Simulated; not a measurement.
# C2H7BOSi: vertical energies of changing the electron count

What does it cost to change the electron count of C2H7BOSi? The task is vertical energies of changing the electron count, for C2H7BOSi.

All numbers are computed with an electronic-structure code, driven from Python. Level of theory: B3LYP+D4/def2-SVPD.

## 1. The system

Bond lengths: Si1–C2 1.813 Å, C2–B3 1.570 Å, B3–C4 1.682 Å, C2–O5 1.397 Å, C4–O5 1.423 Å, Si1–H6 1.531 Å, Si1–H7 1.460 Å, Si1–H8 1.478 Å, C2–H9 1.063 Å, B3–H10 1.186 Å, C4–H11 1.122 Å, C4–H12 1.061 Å. Angles (14 of 22 angles, heavy atoms first): Si1–C2–B3 110.6°, Si1–C2–O5 111.8°, B3–C2–O5 96.0°, C2–B3–C4 79.1°, B3–C4–O5 90.3°, C2–O5–C4 94.6°, Si1–C2–H9 113.9°, B3–C2–H9 112.5°, O5–C2–H9 110.6°, C2–Si1–H6 110.4°, C2–Si1–H7 111.4°, C2–Si1–H8 111.7°, C2–B3–H10 144.1°, C4–B3–H10 136.8°.

No structure file is read: the coordinates are typed or built in the script.

## 2. The code

Input file ip.py:

```python
import dft
from ase import Atoms

SETTINGS = {
    "basis": "def2-SVPD",
    "functional": "b3lyp",
    "vdw": "d4",
}


def total_energy(molecule, charge=0, unpaired=0):
    calc = (
        molecule.calculation()
        .basis(gaussian=SETTINGS["basis"])
        .functional(SETTINGS["functional"], dispersion=SETTINGS["vdw"])
    )
    if charge:
        calc = calc.charge(charge)
    if unpaired:
        calc = calc.spin("collinear", total=unpaired)
    return calc.run().report["free_energy_ev"]


def main() -> None:
    atoms = Atoms(["Si", "C", "B", "C", "O", "H", "H", "H", "H", "H", "H", "H"], positions=[
        (-1.4926, 0.8079, -0.1837),
        (-0.0353, -0.1461, -0.686),
        (0.333, -1.2105, 0.4076),
        (1.708, -0.2417, 0.4302),
        (1.1397, 0.5994, -0.5668),
        (-1.7474, 1.9504, -1.1708),
        (-2.6944, -0.0218, -0.1746),
        (-1.2998, 1.448, 1.135),
        (-0.1119, -0.5703, -1.6582),
        (-0.0469, -2.1861, 0.9653),
        (1.7468, 0.274, 1.4262),
        (2.5777, -0.7583, 0.11),
    ])
    system = dft.Crystal.molecule_from_ase(atoms)

    parent = total_energy(system, 0, 0)
    cation = total_energy(system, 1, 1)
    print(f"E(N)   = {parent:.5f} eV")
    print(f"E(N-1) = {cation:.5f} eV  (1 unpaired)")
    print(f"vertical ionisation energy {cation - parent:.3f} eV")
    anion = total_energy(system, -1, 1)
    print(f"E(N+1) = {anion:.5f} eV  (1 unpaired)")
    print(f"vertical electron affinity {parent - anion:.3f} eV" + ("" if anion < parent else " (unbound in this basis)"))
    print(f"fundamental gap IP - EA = {cation + anion - 2 * parent:.3f} eV")


if __name__ == "__main__":
    main()
```

## 3. The input behind the calls

The package turns the script's settings into the engine's input (first run):

```yaml
crystal:
  periodic: [false, false, false]
  atoms:
    - { symbol: Si, position_ang: [-1.4926, 0.8079, -0.1837] }
    - { symbol: C, position_ang: [-0.0353, -0.1461, -0.686] }
    - { symbol: B, position_ang: [0.333, -1.2105, 0.4076] }
    - { symbol: C, position_ang: [1.708, -0.2417, 0.4302] }
    - { symbol: O, position_ang: [1.1397, 0.5994, -0.5668] }
    - { symbol: H, position_ang: [-1.7474, 1.9504, -1.1708] }
    - { symbol: H, position_ang: [-2.6944, -0.0218, -0.1746] }
    - { symbol: H, position_ang: [-1.2998, 1.448, 1.135] }
    - { symbol: H, position_ang: [-0.1119, -0.5703, -1.6582] }
    - { symbol: H, position_ang: [-0.0469, -2.1861, 0.9653] }
    - { symbol: H, position_ang: [1.7468, 0.274, 1.4262] }
    - { symbol: H, position_ang: [2.5777, -0.7583, 0.11] }
basis:
  gaussian:
    orbitals: def2-SVPD
hamiltonian:
  xc: b3lyp
  dispersion: d4
```

## 4. The run

Started as:

```
$ python ip.py
```

Log:

```text
E(N)   = -12781.95590 eV
E(N-1) = -12772.42752 eV  (1 unpaired)
vertical ionisation energy 9.528 eV
E(N+1) = -12781.95489 eV  (1 unpaired)
vertical electron affinity -0.001 eV (unbound in this basis)
fundamental gap IP - EA = 9.529 eV
```

Run time: 51 s. Hardware: 1 thread of Arm Neoverse V2, shared host; peak memory 0.58 GiB.

## 5. What changed from run to run

The engine's inputs for the other runs:

Run 2, against run 1:

```diff
@@ -21,0 +22,4 @@
+magnetization:
+  spin_polarized: true
+  initial_magnetization: 1.0
+total_charge: 1.0
```

Run 3, against run 1:

```diff
@@ -21,0 +22,4 @@
+magnetization:
+  spin_polarized: true
+  initial_magnetization: 1.0
+total_charge: -1.0
```

## 6. The engine's runs

The 3 runs, in the order started:

```
run               system  unpaired or total moment  energy (eV)  <S²>  SCF cycles  CPU time (s)
  1             C2H7BOSi                   not set  -12781.9559  0.00          16             6
  2  C2H7BOSi, charge +1                         1  -12772.4275  0.75          46            30
  3  C2H7BOSi, charge -1                         1  -12781.9549  0.75          24            15
```

Totals carry meaning only in balanced differences at one level of theory.

## 7. Results

| quantity | value |
| --- | --- |
| vertical ionisation energy | 9.528 eV |
| vertical electron affinity | -0.001 eV |
| runs compared | 3 |

The ionisation energy is a difference of two total energies at the neutral geometry. The added electron isn't bound in this basis, so the negative affinity reflects the basis as much as the molecule. At this unrelaxed geometry removing an electron costs 9.53 eV and an added one is unbound in this basis (by 0.00 eV). Notes:
- The geometry is a force-field or estimated start, not a minimum of this method, and the basis set is short of its limit. All parts are taken at fixed geometry, without zero-point energy. At an unrelaxed start these energies can be a whole eV from those at the minimum, and a small affinity can change sign.
- b3lyp holds the VWN-RPA fit, as in Gaussian; the form of ORCA and Turbomole is b3lyp5.
- A negative electron affinity means that the anion is unbound here; its size hangs on the basis and tends to about zero as the basis grows, and so does its part in any gap built on it.
